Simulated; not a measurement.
# A bilayer with HfS₂ on TiTe₂: two sheets slid over each other, part 2 of 2

Aim: map the energy of a bilayer with HfS₂ on TiTe₂ (6 atoms in the cell) over two coordinates, and find its wells, ridges and stiffness.

DFT PBE+D3(BJ), scalar-relativistic, plane waves, PAW.

**7. The run at (0/6, 1/6) of the map's two axes**

Contents of input.yaml:

```yaml
crystal:
  lattice:
    - [3.6527207741, 0.0, 0.0]
    - [-1.8263603871, 3.1633489833, 0.0]
    - [0.0, 0.0, 23.9947268877]
  atoms:
    - { symbol: Ti, position: [0.0, 0.0, 0.2629843662] }
    - { symbol: Te, position: [0.3333333333, 0.6666666667, 0.3377667441] }
    - { symbol: Te, position: [0.3333333333, 0.6666666667, 0.1875412052] }
    - { symbol: Hf, position: [-0.3333333333, 0.5, 0.5481887554] }
    - { symbol: S, position: [0.0, 1.1666666667, 0.6080985384] }
    - { symbol: S, position: [0.3333333333, 0.8333333333, 0.4882223405] }
basis:
  ecutwfc: 420
kpoints:
  mp_grid: { grid: [9, 9, 1] }
hamiltonian:
  xc: pbe
  dispersion: d3bj
scf:
  occupations: { method: gaussian, width: 0.05 }
output:
  forces: true
  eigenvalues: true
relax:
  adjacent_minimum: "off"
  f_tol: 0.003
  max_steps: 20
  constraints: [{ site: 2 }, { sites: [0, 1, 3, 4, 5], fix: xy }]
efield:
  axis: 3
  dipole_correction: true
  ramp_width: 0.04
```

Run with:

```bash
$ dft run input.yaml --threads 1 --pin off --max-ram 3072MiB --backend cpu --events-out ev --progress --plain --runs-dir out
```

The log of the run (excerpt; [...] marks lines left out):

```text
[...]
relax step   5: F+E_penalty+E_count = -33993.49991585 eV  Δ(F+E_penalty+E_count) = -2.477e-6 eV  max|allowed force component| = 2.161e-4 eV/Å  Δτ_max = 0.0018 Å  (7 SCF iters, accepted)
SCF converged after 7 iterations
Free energy (F): -33993.499916 eV
[...]
E sigma→0 (E₀):  -33993.498850 eV
Entropy (-TS):   -0.002132 eV (-0.355 meV/atom)
Fermi energy:    2.851612 eV
Dipole field:    D = -0.007273 V/Å  (p = -0.011143 e·Å, saw-weighted, corrected)
Work function:   Φ+ = 5.3403 eV   Φ− = 5.1658 eV
Levels:          The Fermi level and band energies are counted from a zero that moves with the ramp; work functions are not
[...]
--- Forces (eV/Å), atoms counted from 1 ---
  atom   1  Ti     0.00482970    -0.00641724    -0.00008936
  atom   2  Te     0.01336017    -0.02924321     0.00002638
  atom   3  Te    -0.00167752     0.00268356     0.00051529
  atom   4  Hf     0.00567443    -0.00566353    -0.00016639
  atom   5  S     -0.00827287     0.01307066    -0.00021609
  atom   6  S     -0.01391429     0.02556984    -0.00007176
[...]
--- Band table (eV; the first three rows and the last of 41) ---
[...]
--- Relaxed structure (5 steps of the walk, 5 accepted, 0 SCFs on fresh bases) ---
  F+E_penalty+E_count = -33993.49991585 eV   max|allowed force component| = 2.161e-4 eV/Å
  atoms:
    - { symbol: Ti, position: [0.0, 0.0, 0.2629983902191234] }
    - { symbol: Te, position: [0.3333333332999999, 0.6666666666999999, 0.33776939654503896] }
    - { symbol: Te, position: [0.3333333332999999, 0.6666666666999999, 0.1875412052] }
    - { symbol: Hf, position: [-0.33333333330000003, 0.49999999999999994, 0.5449430388644614] }
    - { symbol: S, position: [0.0, 1.1666666666999999, 0.6048502488529283] }
    - { symbol: S, position: [0.3333333332999999, 0.8333333332999999, 0.4849669964849485] }
```

Run time: 3.5 min. Hardware: 1 thread of Intel Xeon 6975P-C (Granite Rapids), shared host; peak memory 0.79 GiB.

**8. Changed: dr2_threshold 1.0e-11**

Contents of input.yaml:

```yaml
crystal:
  lattice:
    - [3.6527207741, 0.0, 0.0]
    - [-1.8263603871, 3.1633489833, 0.0]
    - [0.0, 0.0, 23.9947268877]
  atoms:
    - { symbol: Ti, position: [0.0, 0.0, 0.2629983902] }
    - { symbol: Te, position: [0.3333333333, 0.6666666667, 0.3377693965] }
    - { symbol: Te, position: [0.3333333333, 0.6666666667, 0.1875412052] }
    - { symbol: Hf, position: [-0.3333333333, 0.5, 0.5449430389] }
    - { symbol: S, position: [0.0, 1.1666666667, 0.6048502489] }
    - { symbol: S, position: [0.3333333333, 0.8333333333, 0.4849669965] }
basis:
  ecutwfc: 420
kpoints:
  mp_grid: { grid: [9, 9, 1] }
hamiltonian:
  xc: pbe
  dispersion: d3bj
scf:
  occupations: { method: gaussian, width: 0.05 }
  convergence: { dr2_threshold: 1.0e-11 }
output:
  forces: true
  eigenvalues: true
efield:
  axis: 3
  dipole_correction: true
  ramp_width: 0.04
```

Run with:

```bash
$ dft run input.yaml --threads 1 --pin off --max-ram 3072MiB --backend cpu --events-out ev --progress --plain --runs-dir out
```

The log of the run (excerpt; [...] marks lines left out):

```text
Warning: RAYON_NUM_THREADS=1 ignored (pool sized by the plan → 1); use --threads N
[...]
[... 6 set-up lines as earlier in the session ...]
[...]
Crystal: 6 atoms, lattice volume = 277.255 Å³
Basis set: ecut = 420 eV, 5337 PW (Γ), exchange–correlation on 50×50×324 points (8 copies of the dense FFT grid, shifted against one another)
Bands: 50, of which v1, the nominal top of the filled ones, is band 41 counted from 1 (40 counted from 0)
Symmetry: 1 space group operations
Space group: P1 (ITA 1), of the structure as read, at distance tolerance 6.5e-5 Å
[...]
SCF converged after 15 iterations
Free energy (F): -33993.499916 eV
[...]
E sigma→0 (E₀):  -33993.498850 eV
Entropy (-TS):   -0.002132 eV (-0.355 meV/atom)
Fermi energy:    2.851898 eV
Dipole field:    D = -0.007278 V/Å  (p = -0.011151 e·Å, saw-weighted, corrected)
Work function:   Φ+ = 5.3404 eV   Φ− = 5.1658 eV
Levels:          The Fermi level and band energies are counted from a zero that moves with the ramp; work functions are not
[...]
--- Forces (eV/Å), atoms counted from 1 ---
  atom   1  Ti     0.00482969    -0.00641725    -0.00008967
  atom   2  Te     0.01336021    -0.02924327     0.00003031
  atom   3  Te    -0.00167753     0.00268361     0.00051437
  atom   4  Hf     0.00567441    -0.00566352    -0.00017745
  atom   5  S     -0.00827275     0.01307051    -0.00020760
  atom   6  S     -0.01391429     0.02556991    -0.00007170
[...]
--- Band table (eV; the first three rows and the last of 41) ---
[...]
```

Run time: 46 s. Hardware: 1 thread of Intel Xeon 6975P-C (Granite Rapids), shared host; peak memory 0.75 GiB.

```tsv
run	ending	energy change	gap (eV)	force (eV/Å)	cycles	time
step 7	converged	0	0.00	0.03	-	3.5 min
variant	converged	0.0 meV/atom	0.00	0.03	15	46 s
```

The changed convergence setting doesn't alter the result here (within 0.5 meV/atom).

**9. The run at (0/6, 3/6) of the map's two axes**

Contents of input.yaml:

```yaml
crystal:
  lattice:
    - [3.6527207741, 0.0, 0.0]
    - [-1.8263603871, 3.1633489833, 0.0]
    - [0.0, 0.0, 23.9947268877]
  atoms:
    - { symbol: Ti, position: [0.0, 0.0, 0.2630268675] }
    - { symbol: Te, position: [0.3333333333, 0.6666666667, 0.3377500348] }
    - { symbol: Te, position: [0.3333333333, 0.6666666667, 0.1875412052] }
    - { symbol: Hf, position: [-0.3333333333, 0.8333333333, 0.536036285] }
    - { symbol: S, position: [0.0, 1.5, 0.5959311161] }
    - { symbol: S, position: [0.3333333333, 1.1666666667, 0.4760276846] }
basis:
  ecutwfc: 420
kpoints:
  mp_grid: { grid: [9, 9, 1] }
hamiltonian:
  xc: pbe
  dispersion: d3bj
scf:
  occupations: { method: gaussian, width: 0.05 }
output:
  forces: true
  eigenvalues: true
relax:
  adjacent_minimum: "off"
  f_tol: 0.003
  max_steps: 20
  constraints: [{ site: 2 }, { sites: [0, 1, 3, 4, 5], fix: xy }]
efield:
  axis: 3
  dipole_correction: true
  ramp_width: 0.04
```

Run with:

```bash
$ dft run input.yaml --threads 1 --pin off --max-ram 3072MiB --backend cpu --events-out ev --progress --plain --runs-dir out
```

The log of the run (excerpt; [...] marks lines left out):

```text
Warning: RAYON_NUM_THREADS=1 ignored (pool sized by the plan → 1); use --threads N
[...]
[... 6 set-up lines as earlier in the session ...]
[...]
Crystal: 6 atoms, lattice volume = 277.255 Å³
Basis set: ecut = 420 eV, 5337 PW (Γ), exchange–correlation on 50×50×324 points (8 copies of the dense FFT grid, shifted against one another)
Bands: 50, of which v1, the nominal top of the filled ones, is band 41 counted from 1 (40 counted from 0)
Symmetry: 2 space group operations
Space group: Cm (ITA 8), of the structure as read, at distance tolerance 6.5e-5 Å
[...]
  atom   1  Ti     0.00378046     0.00218265     0.00002719
  atom   2  Te    -0.02239801    -0.01293149     0.00001287
  atom   3  Te     0.00095998     0.00055424     0.00052183
  atom   4  Hf     0.02286938     0.01320364    -0.00019213
  atom   5  S     -0.00942957    -0.00544416     0.00004080
  atom   6  S      0.00421707     0.00243473    -0.00040383
[...]
--- Band table (eV; the first three rows and the last of 25) ---
[...]
--- Relaxed structure (6 steps of the walk, 6 accepted, 0 SCFs on fresh bases) ---
  F+E_penalty+E_count = -33993.55987053 eV   max|allowed force component| = 4.038e-4 eV/Å
  atoms:
    - { symbol: Ti, position: [0.0, 0.0, 0.2630496023092542] }
    - { symbol: Te, position: [0.3333333332999999, 0.66666666665, 0.3377372202494454] }
    - { symbol: Te, position: [0.3333333332999999, 0.66666666665, 0.1875412052] }
    - { symbol: Hf, position: [-0.33333333329999987, 0.8333333333500001, 0.5298912768144517] }
    - { symbol: S, position: [1.1102230246251565e-16, 1.5000000000000002, 0.589781772455504] }
    - { symbol: S, position: [0.3333333333, 1.16666666665, 0.46984029887491324] }
```

Wall time 2.5 min (1 thread of Intel Xeon 6975P-C (Granite Rapids), shared host); peak memory 0.66 GiB.

Step by step:

| step | energy from step 1 (eV/cell) | largest force component (eV/Å) |
| --- | --- | --- |
| 1 | 0.0000 | 0.0642 |
| 2 | -0.0004 | 0.2237 |
| 3 | -0.0049 | 0.0158 |
| 4 | -0.0050 | 0.0093 |
| 5 | -0.0050 | 0.0030 |
| 6 | -0.0050 | 0.0004 |

Step 1 is the start.

**10. The run at (1/6, 2/6) of the map's two axes**

Edit input.yaml of step 9 so:

```diff
@@ -9,5 +9,5 @@
     - { symbol: Te, position: [0.3333333333, 0.6666666667, 0.1875412052] }
-    - { symbol: Hf, position: [-0.3333333333, 0.8333333333, 0.536036285] }
-    - { symbol: S, position: [0.0, 1.5, 0.5959311161] }
-    - { symbol: S, position: [0.3333333333, 1.1666666667, 0.4760276846] }
+    - { symbol: Hf, position: [-0.1666666667, 0.6666666667, 0.536036285] }
+    - { symbol: S, position: [0.1666666667, 1.3333333333, 0.5959311161] }
+    - { symbol: S, position: [0.5, 1.0, 0.4760276846] }
 basis:
```

Run with:

```bash
$ dft run input.yaml --threads 1 --pin off --max-ram 3072MiB --backend cpu --events-out ev --progress --plain --runs-dir out
```

The log of the run (excerpt; [...] marks lines left out):

```text
[...]
relax step   4: F+E_penalty+E_count = -33993.52564813 eV  Δ(F+E_penalty+E_count) = -1.284e-5 eV  max|allowed force component| = 2.489e-3 eV/Å  Δτ_max = 0.0056 Å  (7 SCF iters, accepted)
SCF converged after 7 iterations
Free energy (F): -33993.525648 eV
[...]
E sigma→0 (E₀):  -33993.524573 eV
Entropy (-TS):   -0.002151 eV (-0.359 meV/atom)
Fermi energy:    2.852189 eV
Dipole field:    D = -0.006718 V/Å  (p = -0.010293 e·Å, saw-weighted, corrected)
Work function:   Φ+ = 5.3341 eV   Φ− = 5.1729 eV
Levels:          The Fermi level and band energies are counted from a zero that moves with the ramp; work functions are not
[...]
--- Forces (eV/Å), atoms counted from 1 ---
  atom   1  Ti     0.00000000    -0.01140682    -0.00248941
  atom   2  Te     0.00000000    -0.06808711     0.00217681
  atom   3  Te    -0.00000000     0.00531355    -0.00017748
  atom   4  Hf     0.00000000    -0.00464990    -0.00044377
  atom   5  S     -0.00000000     0.02345871     0.00015985
  atom   6  S     -0.00000000     0.05537033     0.00076768
[...]
--- Band table (eV; the first three rows and the last of 25) ---
[...]
--- Relaxed structure (4 steps of the walk, 4 accepted, 0 SCFs on fresh bases) ---
  F+E_penalty+E_count = -33993.52564813 eV   max|allowed force component| = 2.489e-3 eV/Å
  atoms:
    - { symbol: Ti, position: [3.0068540251341714e-17, 0.0, 0.26304741393107267] }
    - { symbol: Te, position: [0.33333333335000004, 0.6666666667000002, 0.33772361316890853] }
    - { symbol: Te, position: [0.33333333335000004, 0.6666666667000002, 0.1875412052] }
    - { symbol: Hf, position: [-0.16666666665000007, 0.6666666667000001, 0.5378256408796014] }
    - { symbol: S, position: [0.16666666664999985, 1.3333333333000001, 0.5977208582822073] }
    - { symbol: S, position: [0.5, 1.0000000000000002, 0.47781674932206103] }
```

It took 79 s on 1 thread of Intel Xeon 6975P-C (Granite Rapids), shared host; peak memory 0.7 GiB.

**11. Point (2/6, 1/6) of the map's two axes**

Edit input.yaml of step 10 so:

```diff
@@ -9,5 +9,5 @@
     - { symbol: Te, position: [0.3333333333, 0.6666666667, 0.1875412052] }
-    - { symbol: Hf, position: [-0.1666666667, 0.6666666667, 0.536036285] }
-    - { symbol: S, position: [0.1666666667, 1.3333333333, 0.5959311161] }
-    - { symbol: S, position: [0.5, 1.0, 0.4760276846] }
+    - { symbol: Hf, position: [0.0, 0.5, 0.536036285] }
+    - { symbol: S, position: [0.3333333333, 1.1666666667, 0.5959311161] }
+    - { symbol: S, position: [0.6666666667, 0.8333333333, 0.4760276846] }
 basis:
```

Run with:

```bash
$ dft run input.yaml --threads 1 --pin off --max-ram 3072MiB --backend cpu --events-out ev --progress --plain --runs-dir out
```

The log of the run (excerpt; [...] marks lines left out):

```text
[...]
relax step   5: F+E_penalty+E_count = -33993.52009783 eV  Δ(F+E_penalty+E_count) = -5.074e-6 eV  max|allowed force component| = 2.284e-3 eV/Å  Δτ_max = 0.0043 Å  (7 SCF iters, accepted)
SCF converged after 7 iterations
Free energy (F): -33993.520098 eV
[...]
E sigma→0 (E₀):  -33993.519080 eV
Entropy (-TS):   -0.002035 eV (-0.339 meV/atom)
Fermi energy:    2.852332 eV
Dipole field:    D = -0.006691 V/Å  (p = -0.010253 e·Å, saw-weighted, corrected)
Work function:   Φ+ = 5.3311 eV   Φ− = 5.1705 eV
Levels:          The Fermi level and band energies are counted from a zero that moves with the ramp; work functions are not
[...]
--- Forces (eV/Å), atoms counted from 1 ---
  atom   1  Ti    -0.01378267    -0.00795743    -0.00228434
  atom   2  Te    -0.04004527    -0.02312015     0.00132608
  atom   3  Te     0.00540724     0.00312187     0.00099568
  atom   4  Hf    -0.01577052    -0.00910512    -0.00011078
  atom   5  S      0.02273480     0.01312594     0.00022222
  atom   6  S      0.04145582     0.02393453    -0.00014973
[...]
--- Band table (eV; the first three rows and the last of 25) ---
[...]
--- Relaxed structure (5 steps of the walk, 5 accepted, 0 SCFs on fresh bases) ---
  F+E_penalty+E_count = -33993.52009783 eV   max|allowed force component| = 2.284e-3 eV/Å
  atoms:
    - { symbol: Ti, position: [0.0, 0.0, 0.26301306700340943] }
    - { symbol: Te, position: [0.3333333333, 0.6666666666500002, 0.33776837128153936] }
    - { symbol: Te, position: [0.3333333333, 0.6666666666500002, 0.1875412052] }
    - { symbol: Hf, position: [0.0, 0.5, 0.5393222215301985] }
    - { symbol: S, position: [0.3333333333, 1.16666666665, 0.5992222873164647] }
    - { symbol: S, position: [0.6666666667000001, 0.8333333333500001, 0.4793357661840837] }
```

It took 2.4 min on 1 thread of Intel Xeon 6975P-C (Granite Rapids), shared host; peak memory 0.69 GiB.

**12. The run at (3/6, 2/6) of the map's two axes**

Edit input.yaml of step 11 so:

```diff
@@ -9,5 +9,5 @@
     - { symbol: Te, position: [0.3333333333, 0.6666666667, 0.1875412052] }
-    - { symbol: Hf, position: [0.0, 0.5, 0.536036285] }
-    - { symbol: S, position: [0.3333333333, 1.1666666667, 0.5959311161] }
-    - { symbol: S, position: [0.6666666667, 0.8333333333, 0.4760276846] }
+    - { symbol: Hf, position: [0.1666666667, 0.6666666667, 0.536036285] }
+    - { symbol: S, position: [0.5, 1.3333333333, 0.5959311161] }
+    - { symbol: S, position: [0.8333333333, 1.0, 0.4760276846] }
 basis:
```

Run with:

```bash
$ dft run input.yaml --threads 1 --pin off --max-ram 3072MiB --backend cpu --events-out ev --progress --plain --runs-dir out
```

The log of the run (excerpt; [...] marks lines left out):

```text
[...]
relax step   5: F+E_penalty+E_count = -33993.55099308 eV  Δ(F+E_penalty+E_count) = -7.006e-6 eV  max|allowed force component| = 1.245e-3 eV/Å  Δτ_max = 0.0029 Å  (7 SCF iters, accepted)
SCF converged after 7 iterations
Free energy (F): -33993.550993 eV
[...]
E sigma→0 (E₀):  -33993.550009 eV
Entropy (-TS):   -0.001968 eV (-0.328 meV/atom)
Fermi energy:    2.846624 eV
Dipole field:    D = -0.005943 V/Å  (p = -0.009106 e·Å, saw-weighted, corrected)
Work function:   Φ+ = 5.3232 eV   Φ− = 5.1806 eV
Levels:          The Fermi level and band energies are counted from a zero that moves with the ramp; work functions are not
[...]
--- Forces (eV/Å), atoms counted from 1 ---
  atom   1  Ti    -0.01230450    -0.00526571     0.00117236
  atom   2  Te    -0.02270334    -0.02521414    -0.00124470
  atom   3  Te     0.00470617     0.00291192     0.00006387
  atom   4  Hf    -0.02145806    -0.00132963     0.00010157
  atom   5  S      0.02075824     0.00751720    -0.00023224
  atom   6  S      0.03100088     0.02138008     0.00013786
[...]
--- Band table (eV; the first three rows and the last of 41) ---
[...]
--- Relaxed structure (5 steps of the walk, 4 accepted, 0 SCFs on fresh bases) ---
  F+E_penalty+E_count = -33993.55099308 eV   max|allowed force component| = 1.245e-3 eV/Å
  atoms:
    - { symbol: Ti, position: [0.0, 0.0, 0.26299159157278323] }
    - { symbol: Te, position: [0.3333333332999999, 0.6666666666999999, 0.3377658201663385] }
    - { symbol: Te, position: [0.3333333332999999, 0.6666666666999999, 0.1875412052] }
    - { symbol: Hf, position: [0.16666666669999994, 0.6666666666999999, 0.5317664696851974] }
    - { symbol: S, position: [0.4999999999999999, 1.3333333332999997, 0.5916686759635315] }
    - { symbol: S, position: [0.8333333332999999, 0.9999999999999999, 0.4717637700059225] }
```

Wall time 2.9 min (1 thread of Intel Xeon 6975P-C (Granite Rapids), shared host); peak memory 0.82 GiB.

**13. All points together**

10 points were computed, 26 more follow by symmetry. Energies in mJ/m², from the lowest computed point:

```csv
"slide of the upper layer along the second cell vector, from S6 above Te2 ↓, slide of the upper layer along the first cell vector, from S6 above Te2 →",0/6,1/6,2/6,3/6,4/6,5/6
5/6,130,94,34,34,94,130
4/6,84,34,0,34,84,102
3/6,46,34,34,46,59,59
2/6,84,94,84,59,44,59
1/6,130,130,102,59,59,102
0/6,145,130,84,46,84,130
```

The binding energy against the separate layers (meV/Å²) at each point:

```tsv
slide of the upper layer along the second cell vector, from S6 above Te2 ↓, slide of the upper layer along the first cell vector, from S6 above Te2 →	0/6	1/6	2/6	3/6	4/6	5/6
5/6	−20.2	−22.5	−26.2	−26.2	−22.5	−20.2
4/6	−23.1	−26.2	−28.3	−26.2	−23.1	−22.0
3/6	−25.4	−26.2	−26.2	−25.4	−24.6	−24.6
2/6	−23.1	−22.5	−23.1	−24.6	−25.6	−24.6
1/6	−20.2	−20.2	−22.0	−24.6	−24.6	−22.0
0/6	−19.3	−20.2	−23.1	−25.4	−23.1	−20.2
```

The layer distance (Å) at each point:

```
slide of the upper layer along the second cell vector, from S6 above Te2 ↓, slide of the upper layer along the first cell vector, from S6 above Te2 →   0/6   1/6   2/6   3/6   4/6   5/6
                                                                                                                                                  5/6  3.53  3.36  3.12  3.12  3.36  3.53
                                                                                                                                                  4/6  3.32  3.12  3.01  3.12  3.32  3.40
                                                                                                                                                  3/6  3.17  3.12  3.12  3.17  3.22  3.22
                                                                                                                                                  2/6  3.32  3.36  3.32  3.22  3.16  3.22
                                                                                                                                                  1/6  3.53  3.53  3.40  3.22  3.22  3.40
                                                                                                                                                  0/6  3.61  3.53  3.32  3.17  3.32  3.53
```

Energy (mJ/m²) at eleven even steps along the easiest path on the interpolated surface, from (2/6, 4/6) of the map's two axes: 0, 4, 14, 27, 38, 47, 50, 51, 49, 45, 44.

**14. Results**

This closing draws on all 2 parts.

| quantity | value |
| --- | --- |
| lowest point | (2/6, 4/6) of the map's two axes |
| highest computed point | (0/6, 0/6) of the map's two axes, 145 mJ/m² above the lowest |
| lowest point against the two layers apart | -0.327 eV |
| binding energy against the separate layers (meV/Å²) | −28.3 at (2/6, 4/6) of the map's two axes to −19.3 at (0/6, 0/6) of the map's two axes; −28.3 at the lowest point |
| layer distance (Å) | 3.01 at (2/6, 4/6) of the map's two axes to 3.61 at (0/6, 0/6) of the map's two axes; 3.01 at the lowest point |
| time for all points | 23 min on 1 thread, shared host |
| step 5, run with occupations.method methfessel_paxton, occupations.width 0.3, lower_state_search off (against step 4) | +0.2 meV/atom |
| step 8, run with dr2_threshold 1.0e-11 (against step 7) | 0.0 meV/atom |

The lowest computed point is at (2/6, 4/6) of the map's two axes. A higher local minimum lies near (4/6, 2/6) of the map's two axes (44 mJ/m² above the lowest at that grid point). The highest computed point, (0/6, 0/6) of the map's two axes, lies 145 mJ/m² above the lowest. On the interpolated surface the easiest way out of the lowest well to the well at (4/6, 2/6) of the map's two axes passes a barrier of about 51 mJ/m². The runs treat Hf, Te without spin-orbit coupling.
